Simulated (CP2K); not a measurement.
# ZrO2 (SMILES [O]=[Zr]=[O]) at PBE/TZV2P-MOLOPT-PBE-GTH (core potential), part 2 of 2

CP2K 2026.2. The steps go on from the part before.

## Step 3: The triplet

molecule.inp

```
&GLOBAL
  PROJECT molecule
  RUN_TYPE ENERGY
  PRINT_LEVEL MEDIUM
&END GLOBAL

&FORCE_EVAL
  METHOD QUICKSTEP
  &DFT
    BASIS_SET_FILE_NAME BASIS_MOLOPT_UZH
    POTENTIAL_FILE_NAME POTENTIAL_UZH
    MULTIPLICITY 3
    UKS T
    ! Quickstep
    &QS
      METHOD GPW
      EPS_DEFAULT 1.0E-10
    &END QS
    ! real-space grids
    &MGRID
      CUTOFF 400
      REL_CUTOFF 50
      NGRIDS 4
    &END MGRID
    ! isolated system
    &POISSON
      PERIODIC NONE
      POISSON_SOLVER MULTIPOLE
    &END POISSON
    &SCF
      SCF_GUESS ATOMIC
      EPS_SCF 1.0E-06
      MAX_SCF 40
      &OT
        MINIMIZER DIIS
        PRECONDITIONER FULL_ALL
      &END OT
      &OUTER_SCF
        EPS_SCF 1.0E-06
        MAX_SCF 10
      &END OUTER_SCF
    &END SCF
    &XC
      &XC_FUNCTIONAL PBE
      &END XC_FUNCTIONAL
    &END XC
    ! extra output
    &PRINT
      &MOMENTS
        PERIODIC F
        REFERENCE COM
        MAX_MOMENT 1
      &END MOMENTS
      &MO_CUBES
        NLUMO 3
        NHOMO -1
        WRITE_CUBE F
      &END MO_CUBES
      &HIRSHFELD OFF
      &END HIRSHFELD
    &END PRINT
  &END DFT
  &SUBSYS
    ! box in angstrom
    &CELL
      ABC 8.7 9 8.1
      PERIODIC NONE
    &END CELL
    &COORD
      O      0.654500     1.252500     0.388400
      Zr     0.348500    -0.481700     0.351800
      O     -1.003000    -0.770800    -0.740100
    &END COORD
    &TOPOLOGY
      &CENTER_COORDINATES
      &END CENTER_COORDINATES
    &END TOPOLOGY
    &KIND O
      BASIS_SET TZV2P-MOLOPT-PBE-GTH-q6
      POTENTIAL GTH-PBE-q6
    &END KIND
    &KIND Zr
      BASIS_SET TZV2P-MOLOPT-PBE-GTH-q12
      POTENTIAL GTH-PBE-q12
    &END KIND
  &END SUBSYS
&END FORCE_EVAL
```

Run with:

```bash
$ OMP_NUM_THREADS=1 cp2k.psmp -i molecule.inp -o molecule.out
```

The log of the run:

```text
CP2K| version string:                                       CP2K version 2026.2
 CP2K| Input file name                                              molecule.inp

 GLOBAL| Basis set file name                                    BASIS_MOLOPT_UZH
 GLOBAL| Potential file name                                       POTENTIAL_UZH
 GLOBAL| Coordinate file name                                      __STD_INPUT__
 GLOBAL| Method name                                                        CP2K
 GLOBAL| Project name                                                   molecule
 GLOBAL| Run type                                                         ENERGY
 GLOBAL| FFT library                                                       FFTW3
 GLOBAL| Diagonalization library                                       ScaLAPACK
 GLOBAL| Global print level                                               MEDIUM
 GLOBAL| Total number of message passing processes                             1
 GLOBAL| Number of threads for this process                                    1
 GLOBAL| CPU model name                                                  UNKNOWN

 CELL| Volume [angstrom^3]:                                           634.230000
 CELL| Vector a [angstrom]:       8.700     0.000     0.000   |a| =     8.700000
 CELL| Vector b [angstrom]:       0.000     9.000     0.000   |b| =     9.000000
 CELL| Vector c [angstrom]:       0.000     0.000     8.100   |c| =     8.100000
 CELL| Angle (b,c), alpha [degree]:                                    90.000000
 CELL| Angle (a,c), beta  [degree]:                                    90.000000
 CELL| Angle (a,b), gamma [degree]:                                    90.000000
 CELL| Numerically orthorhombic:                                             YES
 CELL| Periodicity                                                          NONE

 GENERATE|  Preliminary Number of Bonds generated:                             0
 GENERATE|  Achieved consistency in connectivity generation.

 PW_GRID| Information for grid number                                          1
 PW_GRID| Cutoff [a.u.]                                                     39.3
 PW_GRID| spherical cutoff:                                                   NO
 PW_GRID|   Bounds   1              0      49                Points:          50
 PW_GRID|   Bounds   2              0      49                Points:          50
 PW_GRID|   Bounds   3              0      49                Points:          50
 PW_GRID| Volume element (a.u.^3)  0.3424E-01     Volume (a.u.^3)      4279.9962
 PW_GRID| Grid span                                                    HALFSPACE

 DFT| Spin unrestricted (spin-polarized) Kohn-Sham calculation               UKS
 DFT| Multiplicity                                                             3
 DFT| Number of spin states                                                    2
 DFT| Charge                                                                   0
 DFT| Self-interaction correction (SIC)                                       NO
 DFT| Cutoffs: density                                              1.000000E-10
 DFT|          gradient                                             1.000000E-10
 DFT|          tau                                                  1.000000E-10
 DFT|          cutoff_smoothing_range                               0.000000E+00
 DFT| XC density smoothing                                                  NONE
 DFT| XC derivatives                                                          PW

 FUNCTIONAL| PBE:

 QS| Method:                                                                 GPW
 QS| Density plane wave grid type                        NON-SPHERICAL FULLSPACE
 QS| Number of grid levels:                                                    4
 QS| Density cutoff [a.u.]:                                                200.0
 QS| Multi grid cutoff [a.u.]: 1) grid level                               200.0
 QS|                           2) grid level                                66.7
 QS|                           3) grid level                                22.2
 QS|                           4) grid level                                 7.4
 QS| Grid level progression factor:                                          3.0
 QS| Relative density cutoff [a.u.]:                                        25.0
 QS| Interaction thresholds: eps_pgf_orb:                                1.0E-05
 QS|                         eps_filter_matrix:                          0.0E+00
 QS|                         eps_core_charge:                            1.0E-12
 QS|                         eps_rho_gspace:                             1.0E-10
 QS|                         eps_rho_rspace:                             1.0E-10
 QS|                         eps_gvg_rspace:                             1.0E-05
 QS|                         eps_ppl:                                    1.0E-02
 QS|                         eps_ppnl:                                   1.0E-07

 ATOMIC KIND INFORMATION

  1. Atomic kind: O                                     Number of atoms:       2

     Orbital Basis Set                                   TZV2P-MOLOPT-PBE-GTH-q6

       Number of orbital shell sets:                                           1
       Number of orbital shells:                                               9
       Number of primitive Cartesian functions:                                5
[... 136 lines left out ...]
  Decoupling Energy:                                               0.0111280983
[... 5 lines left out ...]
  Decoupling Energy:                                               0.0034758763
[... 5 lines left out ...]
  Decoupling Energy:                                               0.0028053466
[... 5 lines left out ...]
  Decoupling Energy:                                               0.0031794079
[... 5 lines left out ...]
  Decoupling Energy:                                               0.0032120197
[... 5 lines left out ...]
  Decoupling Energy:                                               0.0032405522
[... 5 lines left out ...]
  Decoupling Energy:                                               0.0031206600
[... 5 lines left out ...]
  Decoupling Energy:                                               0.0038654917
[... 5 lines left out ...]
  Decoupling Energy:                                               0.0033042545
[... 5 lines left out ...]
  Decoupling Energy:                                               0.0027973783
[... 5 lines left out ...]
  Decoupling Energy:                                               0.0033625001
[... 5 lines left out ...]
  Decoupling Energy:                                               0.0032852705
[... 5 lines left out ...]
  Decoupling Energy:                                               0.0034186821
[... 5 lines left out ...]
  Decoupling Energy:                                               0.0032465330
[... 13 lines left out ...]
  Exchange-correlation energy:                                -12.81102097082781
[... 16 lines left out ...]
  Step     Update method      Time    Convergence         Total energy    Change
[... 5 lines left out ...]
  Decoupling Energy:                                               0.0033611920
[... 5 lines left out ...]
  Decoupling Energy:                                               0.0033595242
[... 5 lines left out ...]
  Decoupling Energy:                                               0.0033233669
[... 5 lines left out ...]
  Decoupling Energy:                                               0.0032748234
[... 5 lines left out ...]
  Decoupling Energy:                                               0.0032544215
[... 5 lines left out ...]
  Decoupling Energy:                                               0.0032150221
[... 5 lines left out ...]
  Decoupling Energy:                                               0.0031919411
[... 5 lines left out ...]
  Decoupling Energy:                                               0.0031296144
[... 5 lines left out ...]
  Decoupling Energy:                                               0.0031645909
[... 5 lines left out ...]
  Decoupling Energy:                                               0.0031595394
[... 5 lines left out ...]
  Decoupling Energy:                                               0.0031619247
[... 5 lines left out ...]
  Decoupling Energy:                                               0.0031609137
[... 5 lines left out ...]
  Decoupling Energy:                                               0.0031607358
[... 14 lines left out ...]
  Hartree energy:                                              59.75374946683787
[... 4 lines left out ...]
  outer SCF iter =    2 RMS gradient =   0.21E-05 energy =        -78.6215178635
[... 12 lines left out ...]
  Step     Update method      Time    Convergence         Total energy    Change
  ------------------------------------------------------------------------------
  Decoupling Energy:                                               0.0031608663
     1 OT DIIS     0.15E+00    2.7     0.00000219       -78.6215178655 -1.96E-09
  Decoupling Energy:                                               0.0031608693
     2 OT DIIS     0.15E+00    1.4     0.00000172       -78.6215178670 -1.52E-09
  Decoupling Energy:                                               0.0031608692
     3 OT DIIS     0.15E+00    1.3     0.00000125       -78.6215178692 -2.20E-09
  Decoupling Energy:                                               0.0031608821
     4 OT DIIS     0.15E+00    1.3     0.00000058       -78.6215178695 -3.59E-10

  *** SCF run converged in     4 steps ***

  Electronic density on regular grids:        -23.9999999994        0.0000000006
  Core density on regular grids:               23.9999999989       -0.0000000011
  Total charge density on r-space grids:       -0.0000000005
  Total charge density g-space grids:          -0.0000000005

  Overlap energy of the core charge distribution:               0.00000002285257
  Self energy of the core charge distribution:               -168.25359430289052
  Core Hamiltonian energy:                                     42.68992146322550
  Hartree energy:                                              59.75379674459715
  Exchange-correlation energy:                                -12.81164179731351

  Total energy:                                               -78.62151786952884

  outer SCF iter =    3 RMS gradient =   0.58E-06 energy =        -78.6215178695
  outer SCF loop converged in   3 iterations or   84 steps

  Integrated spin density:                                          1.9999999999
  Integrated absolute spin density:                                 2.0649824058
  Ideal and single determinant S**2 :                    2.000000       2.009995

 !-----------------------------------------------------------------------------!
                     Mulliken Population Analysis

 #  Atom  Element  Kind  Atomic population (alpha,beta) Net charge  Spin moment
       1     O        1         3.491741     2.969159    -0.460900     0.522582
       2     Zr       2         6.017482     5.065054     0.917464     0.952428
       3     O        1         3.490777     2.965787    -0.456564     0.524990
 # Total charge and spin       13.000000    11.000000     0.000000     2.000000

 !-----------------------------------------------------------------------------!

 ELECTRIC/MAGNETIC MOMENTS
  Reference Point [Bohr]              8.95163457      7.49292203      8.39157182
  Charges
    Electronic=    -24.00000000    Core=    24.00000000    Total=     0.00000000
  Dipoles are based on the traditional operator.
  Dipole moment [Debye]
    X=  0.1667126E+01 Y= -0.2385119E+01 Z=  0.1726428E+01  Total=      3.3835864

  Eigenvalues of the occupied subspace spin            1
 ---------------------------------------------
      -1.97025687     -1.20880081     -1.18883047     -1.16215791
      -0.82216753     -0.80587523     -0.36969990     -0.32571421
      -0.31889571     -0.30649961     -0.30447559     -0.28981065
      -0.15061338
 Fermi Energy [eV] :   -4.098399

  Eigenvalues of the occupied subspace spin            2
 ---------------------------------------------
      -1.96384511     -1.19953067     -1.18326196     -1.15094374
      -0.79186670     -0.77629655     -0.31472979     -0.31418507
      -0.30736525     -0.29287417     -0.27816188
 Fermi Energy [eV] :   -7.569170

  Using OT eigensolver for additional unoccupied orbitals spin            1
  Lowest Eigenvalues of the unoccupied subspace spin            1
 -----------------------------------------------------
 WARNING : did not converge in ot_eigensolver
 number of iterations          299  exceeded maximum
 current gradient / target gradient   7.2907945475903215E-005  /    1.0000000000000001E-005
      -0.10243896     -0.09237345     -0.04005134

  Using OT eigensolver for additional unoccupied orbitals spin            2
  Lowest Eigenvalues of the unoccupied subspace spin            2
 -----------------------------------------------------
 WARNING : did not converge in ot_eigensolver
 number of iterations          299  exceeded maximum
 current gradient / target gradient   2.1359345177191538E-004  /    1.0000000000000001E-005
      -0.23514315     -0.10822069     -0.07483082

 HOMO - LUMO gap [eV] :    1.310893
 HOMO - LUMO gap [eV] :    1.170599

 ENERGY| Total FORCE_EVAL ( QS ) energy [hartree]            -78.621517869528844

 MEMORY| Estimated peak process memory [MiB]                                 745

 -------------------------------------------------------------------------------
 ----                             MULTIGRID INFO                            ----
 -------------------------------------------------------------------------------
 count for grid        1:          37999          cutoff [a.u.]          200.00
 count for grid        2:          14455          cutoff [a.u.]           66.67
 count for grid        3:          10588          cutoff [a.u.]           22.22
 count for grid        4:           4220          cutoff [a.u.]            7.41
 total gridlevel count  :          67262

 -------------------------------------------------------------------------------
 -                                                                             -
 -                                T I M I N G                                  -
 -                                                                             -
 -------------------------------------------------------------------------------
 SUBROUTINE                       CALLS  ASD         SELF TIME        TOTAL TIME
                                MAXIMUM       AVERAGE  MAXIMUM  AVERAGE  MAXIMUM
 CP2K                                 1  1.0    0.086    0.086  115.867  115.867
 qs_energies                          1  2.0    0.000    0.000  115.509  115.509
 scf_env_do_scf                       1  3.0    0.000    0.000  112.752  112.752
 scf_env_do_scf_inner_loop           84  4.0    0.006    0.006  109.221  109.221
 qs_ks_update_qs_env                 87  5.0    0.001    0.001   94.934   94.934
 rebuild_ks_matrix                   84  6.0    0.000    0.000   94.927   94.927
 qs_ks_build_kohn_sham_matrix        84  7.0    0.010    0.010   94.926   94.926
 qs_vxc_create                       84  8.0    0.001    0.001   77.660   77.660
 xc_vxc_pw_create                    84  9.0    1.023    1.023   77.658   77.658
 fft_wrap_pw1pw2                   2783 10.4    0.039    0.039   60.815   60.815
 fft_wrap_pw1pw2_200               1769 11.9    0.325    0.325   58.873   58.873
 xc_rho_set_and_dset_create          84 10.0    1.071    1.071   48.793   48.793
 fft3d_s                           2784 12.4   37.770   37.770   37.784   37.784
 xc_pw_derive                      1008 11.0    0.007    0.007   37.150   37.150
 xc_functional_eval                  84 11.0    0.001    0.001   32.283   32.283
 -------------------------------------------------------------------------------

 -------------------------------------------------------------------------------
```

It took 1.9 min on 1 thread of Arm Neoverse V1, shared host; peak memory 0.73 GiB.

## Step 4: Outcome

The summary covers parts 1 to 2.

Level: PBE/TZV2P-MOLOPT-PBE-GTH (core potential).

| quantity | value |
| --- | --- |
| singlet: total energy | -78.69787 Eh |
| singlet: dipole moment | 7.32 D |
| singlet: HOMO energy | -5.29 eV |
| singlet: LUMO energy | -3.35 eV |
| singlet: HOMO–LUMO gap | 1.93 eV |
| triplet: total energy | -78.62152 Eh |
| triplet: dipole moment | 3.38 D |
| triplet: HOMO energy (highest over α and β) | -4.10 eV |
| triplet: ⟨S²⟩ | 2.010 |
| vertical energy of the triplet above the singlet | 2.078 eV |

In words: At this shape the triplet lies 2.08 eV (200 kJ/mol) above the singlet.
